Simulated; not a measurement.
# Cu7BN: the cost of one run

Computed with an electronic-structure code (DFT PBE+D3(BJ), scalar-relativistic, plane waves, PAW, and further levels as typed in the inputs, unless a step's input says otherwise).

## 1. The system as given

Symmetry: P3m1, No. 156, trigonal system. The conventional cell has a = 2.556 Å, b = 2.556 Å, c = 29.623 Å, α = 90.00°, β = 90.00°, γ = 120.00°. Cu (site symmetry 3m) has 9 Cu at 2.56 Å in its first shell of neighbours. Cu (site symmetry 3m) is surrounded by 12 Cu at 2.56 Å. N (site symmetry 3m) has 3 B at 1.48 Å in its first shell of neighbours. Only part of the 9 independent sites is listed.

Coordinates:

```cif
data_structure
_symmetry_space_group_name_H-M 'P 1'
_symmetry_Int_Tables_number 1
_cell_length_a 2.5562
_cell_length_b 2.5562
_cell_length_c 29.6227
_cell_angle_alpha 90.000
_cell_angle_beta 90.000
_cell_angle_gamma 120.000
_cell_volume 167.63
loop_
_atom_site_label
_atom_site_type_symbol
_atom_site_fract_x
_atom_site_fract_y
_atom_site_fract_z
_atom_site_occupancy
Cu1 Cu 0.00000 0.00000 0.23631 1
Cu2 Cu 0.66667 0.33333 0.30676 1
Cu3 Cu 0.33333 0.66667 0.37722 1
Cu4 Cu 0.00000 0.00000 0.44768 1
Cu5 Cu 0.66667 0.33333 0.51813 1
Cu6 Cu 0.33333 0.66667 0.58859 1
Cu7 Cu 0.00000 0.00000 0.65905 1
N1 N 0.00000 0.00000 0.76369 1
B1 B 0.33333 0.66667 0.76369 1
```

## 2. Relaxing the atoms: Cu7BN slab, no spin

The input, input.yaml:

```yaml
crystal:
  lattice:
    - [2.556191014, 0.0, 0.0]
    - [-1.278095507, 2.213726355, 0.0]
    - [0.0, 0.0, 29.6227273387]
  atoms:
    - { symbol: Cu, position: [0.0, 0.0, 0.2363050478] }
    - { symbol: Cu, position: [0.6666666667, 0.3333333333, 0.3067618022] }
    - { symbol: Cu, position: [0.3333333333, 0.6666666667, 0.3772185565] }
    - { symbol: Cu, position: [0.0, 0.0, 0.4476753108] }
    - { symbol: Cu, position: [0.6666666667, 0.3333333333, 0.5181320652] }
    - { symbol: Cu, position: [0.3333333333, 0.6666666667, 0.5885888195] }
    - { symbol: Cu, position: [0.0, 0.0, 0.6590455739] }
    - { symbol: "N", position: [0.0, 0.0, 0.7636949522] }
    - { symbol: B, position: [0.3333333333, 0.6666666667, 0.7636949522] }
scf:
  occupations: { method: gaussian, width: 0.05 }
output:
  forces: true
  stress: false
  write_density: true
  write_potential: true
  elf: true
  volumetric_format: npy
kpoints:
  mp_grid: { grid: [24, 24, 1] }
efield:
  axis: 3
  dipole_correction: true
hamiltonian:
  xc: pbe
  dispersion: d3bj
relax:
  f_tol: 0.03
  max_steps: 120
```

Launch:

```console
dft run input.yaml --threads 8 --pin off --max-ram 23552MiB --backend cpu --events-out ev --progress --plain --runs-dir out
```

Q: Estimate wall time and peak memory on 8 threads of Intel Xeon Platinum 8259CL at 2.50GHz (Skylake/Cascade Lake), shared host.

About 89 s, with a peak of 1.5 GiB.
